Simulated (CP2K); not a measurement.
# IPEA1-xTB run of CH4F2OSi (SMILES OC[SiH](F)F)

Aim: the energy change on altering one bond length of CH4F2OSi at IPEA1-xTB, from 2 runs. 

The results are computed with CP2K 2026.2.

### Step 1. The structure to begin with

The species is CH4F2OSi (9 atoms), meant as a singlet with charge 0. SMILES: `OC[SiH](F)F`. Geometry: relaxed at GFN2-xTB. This is one conformer, not always the lowest.

Bond lengths: O1–C2 1.421 Å, C2–Si3 1.903 Å, Si3–F4 1.593 Å, Si3–F5 1.602 Å, O1–H6 0.963 Å, C2–H7 1.098 Å, C2–H8 1.091 Å, Si3–H9 1.440 Å. Some angles: O1–C2–Si3 111.2°, C2–Si3–F4 110.9°, C2–Si3–F5 106.4°, F4–Si3–F5 101.4°, O1–C2–H7 110.1°, O1–C2–H8 105.1°, Si3–C2–H7 111.9°, Si3–C2–H8 111.5°, C2–O1–H6 109.2°, C2–Si3–H9 118.1°.

### Step 2. A single-point energy at IPEA1-xTB

Contents of molecule.xyz:

```xyz
9

O      0.130480    -0.835050    -1.510710
C      0.499460    -0.758490    -0.141010
Si    -0.440950     0.636810     0.748050
F     -2.014510     0.471100     0.560120
F     -0.161850     1.973800    -0.088990
H      0.297010     0.015620    -1.930980
H      1.587120    -0.641260    -0.049830
H      0.252450    -1.736800     0.275160
H     -0.149210     0.874270     2.138180
```

Contents of qs.inp:

```
&GLOBAL
  PROJECT qs
  RUN_TYPE ENERGY
  PRINT_LEVEL MEDIUM
&END

&FORCE_EVAL
  METHOD QS
  &DFT
    # Quickstep
    &QS
      METHOD XTB
      EPS_DEFAULT 1.0E-10
      &XTB
        GFN_TYPE TBLITE
        &TBLITE
          METHOD IPEA1
        &END
        CHECK_ATOMIC_CHARGES F
      &END
    &END
    &POISSON
      PERIODIC NONE
      POISSON_SOLVER ANALYTIC
    &END
    &SCF
      SCF_GUESS ATOMIC
      EPS_SCF 1.0E-07
      MAX_SCF 150
      ADDED_MOS 4
      &DIAGONALIZATION
        ALGORITHM STANDARD
      &END
      &MIXING
        METHOD DIRECT_P_MIXING
        ALPHA 0.4
      &END
      &SMEAR ON
        METHOD FERMI_DIRAC
        ELECTRONIC_TEMPERATURE [K] 300
      &END
    &END
    &PRINT
      &MOMENTS
        PERIODIC F
        REFERENCE COM
        MAX_MOMENT 1
      &END
      &MO ON
        ENERGIES T
        OCCUPATION_NUMBERS T
        NDIGITS 6
        &EACH
          QS_SCF 0
        &END
        ADD_LAST NUMERIC
      &END
      &HIRSHFELD OFF
      &END
    &END
  &END
  # structure
  &SUBSYS
    # box in angstrom
    &CELL
      ABC 11.6 11.7 12.1
      PERIODIC NONE
    &END
    &TOPOLOGY
      COORD_FILE_NAME molecule.xyz
      COORD_FILE_FORMAT XYZ
      &CENTER_COORDINATES
      &END
    &END
  &END
&END
```

Launch:

```
$ OMP_NUM_THREADS=1 cp2k.psmp -i qs.inp > qs.out 2>&1
```

Output:

```text
CP2K| version string:                                       CP2K version 2026.2
[...]
 GLOBAL| Method name                                                        CP2K
[...]
 GLOBAL| Run type                                                         ENERGY
[...]
                             - Atoms:                                          9
[...]
                             - Spherical basis functions:                     37
[...]
 Number of electrons:                                                         32
[...]
  *** SCF run converged in    20 steps ***
[...]
  Fermi energy:                                                -0.23388494417761
[...]
 TB_DIPOLE| Moment [Debye]          1.40125568      -0.11812046       1.28277288
 TB_DIPOLE| Derivative [a.u.]       0.00000000       0.00000000       0.00000000
[...]
 ENERGY| Total FORCE_EVAL ( QS ) energy [hartree]            -22.265075167480713
[...]
```

Run time: 0.28 s. Hardware: 1 thread of Arm Neoverse V1, shared host.

### Step 3. The distorted shape

Contents of molecule.xyz:

```xyz
9

O      0.072193    -1.132792    -1.363612
C      0.441173    -1.056232     0.006088
Si    -0.499237     0.339068     0.895148
F     -2.072797     0.173358     0.707218
F     -0.220137     1.676058     0.058108
H      0.297010     0.015620    -1.930980
H      1.528833    -0.939002     0.097268
H      0.194163    -2.034542     0.422258
H     -0.207497     0.576528     2.285278
```

Contents of qs.inp:

```
&GLOBAL
  PROJECT qs
  RUN_TYPE ENERGY
  PRINT_LEVEL MEDIUM
&END GLOBAL

&FORCE_EVAL
  METHOD QS
  &DFT
    CHARGE 0
    MULTIPLICITY 1
    &QS
      METHOD XTB
      EPS_DEFAULT 1.0E-10
      &XTB
        GFN_TYPE TBLITE
        &TBLITE
          METHOD IPEA1
        &END TBLITE
        CHECK_ATOMIC_CHARGES F
      &END XTB
    &END QS
    &POISSON
      PERIODIC NONE
      POISSON_SOLVER ANALYTIC
    &END POISSON
    &SCF
      SCF_GUESS ATOMIC
      EPS_SCF 1.0E-07
      MAX_SCF 150
      ADDED_MOS 4
      &DIAGONALIZATION
        ALGORITHM STANDARD
      &END DIAGONALIZATION
      &MIXING
        METHOD DIRECT_P_MIXING
        ALPHA 0.4
      &END MIXING
      &SMEAR ON
        METHOD FERMI_DIRAC
        ELECTRONIC_TEMPERATURE [K] 300
      &END SMEAR
    &END SCF
    &PRINT
      &MOMENTS
        PERIODIC F
        REFERENCE COM
        MAX_MOMENT 1
      &END MOMENTS
      &MO ON
        ENERGIES T
        OCCUPATION_NUMBERS T
        NDIGITS 6
        &EACH
          QS_SCF 0
        &END EACH
        ADD_LAST NUMERIC
      &END MO
      &HIRSHFELD OFF
      &END HIRSHFELD
    &END PRINT
  &END DFT
  &SUBSYS
    &CELL
      ABC [angstrom] 11.6 11.7 12.2
      PERIODIC NONE
    &END CELL
    &TOPOLOGY
      COORD_FILE_NAME molecule.xyz
      COORD_FILE_FORMAT XYZ
      &CENTER_COORDINATES
      &END CENTER_COORDINATES
    &END TOPOLOGY
  &END SUBSYS
&END FORCE_EVAL
```

Launch:

```
$ OMP_NUM_THREADS=1 cp2k.psmp qs.inp > qs.out
```

Output:

```text
CP2K| version string:                                       CP2K version 2026.2
[...]
 GLOBAL| Method name                                                        CP2K
[...]
 GLOBAL| Run type                                                         ENERGY
[...]
                             - Atoms:                                          9
[...]
                             - Spherical basis functions:                     37
[...]
 Number of electrons:                                                         32
[...]
  *** SCF run converged in    21 steps ***
[...]
  Fermi energy:                                                -0.25774509138411
[...]
 TB_DIPOLE| Moment [Debye]          1.42579741       0.00748482       1.17553841
 TB_DIPOLE| Derivative [a.u.]       0.00000000       0.00000000       0.00000000
[...]
 ENERGY| Total FORCE_EVAL ( QS ) energy [hartree]            -22.199763275590271
[...]
```

Run time: 0.28 s. Hardware: 1 thread of Arm Neoverse V1, shared host.

### Step 4. Summary of results

Level: IPEA1-xTB.

```
                                                         quantity         value
                                        first shape: total energy  -22.26508 Eh
           first shape: dipole moment (from atomic charges alone)        1.90 D
                                         first shape: HOMO energy     -11.24 eV
                                         first shape: LUMO energy      -5.49 eV
                                       first shape: HOMO–LUMO gap       5.75 eV
                                    distorted shape: total energy  -22.19976 Eh
       distorted shape: dipole moment (from atomic charges alone)        1.85 D
                                     distorted shape: HOMO energy     -11.18 eV
                                     distorted shape: LUMO energy      -6.14 eV
                                   distorted shape: HOMO–LUMO gap       5.04 eV
energy change with the O1–H6 bond stretched from 0.963 to 1.300 Å      1.777 eV
```

**Reading.** With the O1–H6 bond stretched from 0.963 to 1.300 Å the energy rises by 1.78 eV (41 kcal/mol). The first shape isn't relaxed at this level, so the change isn't measured from a minimum. The dipole (first shape) comes from point charges on the atoms alone, without atomic dipoles, so it is partial. The dipole (distorted shape) comes from point charges on the atoms alone, without atomic dipoles, so it is partial.
